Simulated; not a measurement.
# SiRu2: a trial structure relaxed, part 2 of 2

Where does SiRu2 go from the start given, AlB2 type (P6/mmm, No. 191)?

DFT r2SCAN, scalar-relativistic, plane waves, PAW. Earlier steps stand in the parts before.

## (4) Full relaxation

The input, input.yaml:

```yaml
crystal:
  lattice:
    - [4.2064663573, 0.0, 0.0]
    - [-2.1032331787, 3.6429067256, 0.0]
    - [0.0, 0.0, 2.6637930872]
  atoms:
    - { symbol: Si, position: [0.0, 0.0, 0.0] }
    - { symbol: Ru, position: [0.3333333333, 0.6666666667, 0.5] }
    - { symbol: Ru, position: [0.6666666667, 0.3333333333, 0.5] }
basis:
  ecutwfc: 500
kpoints:
  mp_grid: { grid: [12, 12, 18] }
hamiltonian:
  xc: r2scan
scf:
  occupations: { method: gaussian, width: 0.1 }
output:
  forces: true
  stress: true
  eigenvalues: true
relax:
  adjacent_minimum: "off"
  f_tol: 0.01
  max_steps: 80
  cell: { stress_tol: 0.05 }
```

Command:

```
dft run input.yaml --threads 1 --pin off --max-ram 2560MiB --backend cpu --events-out ev --progress --plain --runs-dir out
```

The log of the run, shortened:

```text
Warning: RAYON_NUM_THREADS=1 ignored (pool sized by the plan → 1); use --threads N
[...]
Pseudopotentials: kind: paw
Pseudopotential: Si, paw, valence charge 4, recommended cutoff 500 eV (meta_gga), Si.paw
Pseudopotential: Ru, paw, valence charge 16, recommended cutoff 500 eV (meta_gga), Ru.paw
Functional definition: r2SCAN
[...]
Crystal: 3 atoms, lattice volume = 40.819 Å³
Basis set: ecut = 500 eV, 1023 PW (Γ), exchange–correlation on 128×128×80 points (64 copies of the dense FFT grid, shifted against one another)
Bands: 22, of which v1, the nominal top of the filled ones, is band 18 counted from 1 (17 counted from 0)
Symmetry: 24 space group operations
Space group: P6/mmm (ITA 191), of the structure as read, at distance tolerance 3.4e-5 Å
k-points: 190 of 2592
[...]
  atom   2  Ru     0.00000000     0.00000000     0.00000000
  atom   3  Ru    -0.00000000    -0.00000000    -0.00000000
[...]
--- Stress (GPa, compression-positive) ---
        0.022741       0.000000      -0.000000
        0.000000       0.022741      -0.000000
       -0.000000      -0.000000       0.019331
  P = ⅓ Tr σ = 0.0216 GPa (0.216 kbar)
--- Band table (eV; the first three rows and the last of 190) ---
[... band rows left out ...]
[...]
--- Relaxed structure (3 steps of the walk, 3 accepted, 1 SCFs on fresh bases) ---
  F+E_penalty+E_count = -12419.63561775 eV   max|allowed force component| = 3.701e-17 eV/Å   (the final SCF, on the basis selected at the relaxed cell)
  cell:  # Å, volume = 40.8483 Å³
    - [4.200765250052309, 2.8828266344956355e-11, 0.0]
    - [-2.1003826250511213, 3.637969421865776, 0.0]
    - [0.0, 0.0, 2.6729245762793425]
  atoms:
    - { symbol: Si, position: [1.7373180865980167e-36, 2.2028310648794933e-36, 0.0] }
    - { symbol: Ru, position: [0.33333333333333326, 0.6666666666666665, 0.5] }
    - { symbol: Ru, position: [0.6666666666666666, 0.3333333333333332, 0.5] }
```

Run time: 94 s. Hardware: 1 thread of Arm Neoverse V1, shared host; peak memory 0.55 GiB.

The steps of the relaxation:

| step | energy from step 1 (eV/cell) | largest force component (eV/Å) | pressure (GPa) | volume (Å³) |
| --- | --- | --- | --- | --- |
| 1 | 0.0000 | 0.0000 | 0.00 | 40.82 |
| 2 | -0.0005 | 0.0000 | -0.03 | 40.86 |
| 3 | -0.0006 | 0.0000 | 0.02 | 40.85 |
| 4 | -0.0006 | 0.0000 | 0.02 | 40.85 |

Step 1 is the start. Step 4 repeats the geometry before it on a plane-wave basis chosen anew for that cell, so its energy need not be comparable with the rows above.

|  | before | after | change |
| --- | --- | --- | --- |
| a (Å) | 4.206 | 4.201 | -0.1 % |
| b (Å) | 4.206 | 4.201 | -0.1 % |
| c (Å) | 2.664 | 2.673 | +0.3 % |
| volume (Å³/atom) | 13.61 | 13.62 | +0.1 % |
| shortest distance (Å) | 2.429 | 2.425 | -0.1 % |
| space group (0.01 Å) | P6/mmm | P6/mmm | same |

The run keeps the 24 symmetry operations of the start, so it could not have lowered the symmetry.

## (5) Results

This closing draws on all 2 parts. Changes of volume or cell count from the first structure of part 1.

Formation energies count from the elements, computed with the same settings in runs not shown here.

| quantity | value |
| --- | --- |
| cell | a = 4.201 Å, b = 4.201 Å, c = 2.673 Å, α = 90.00°, β = 90.00°, γ = 120.00° |
| space group | P6/mmm (No. 191) |
| volume | 13.62 Å³/atom |
| gap on the mesh | none (metal) |
| formation energy from the elements | +0.284 eV/atom |

**Reading.** The space group stayed P6/mmm, and from the first guess the volume went from 12.64 to 13.62 Å³/atom. The formation energy of +0.28 eV/atom is positive, so the elements lie lower than this structure; another structure of the compound can lie lower.
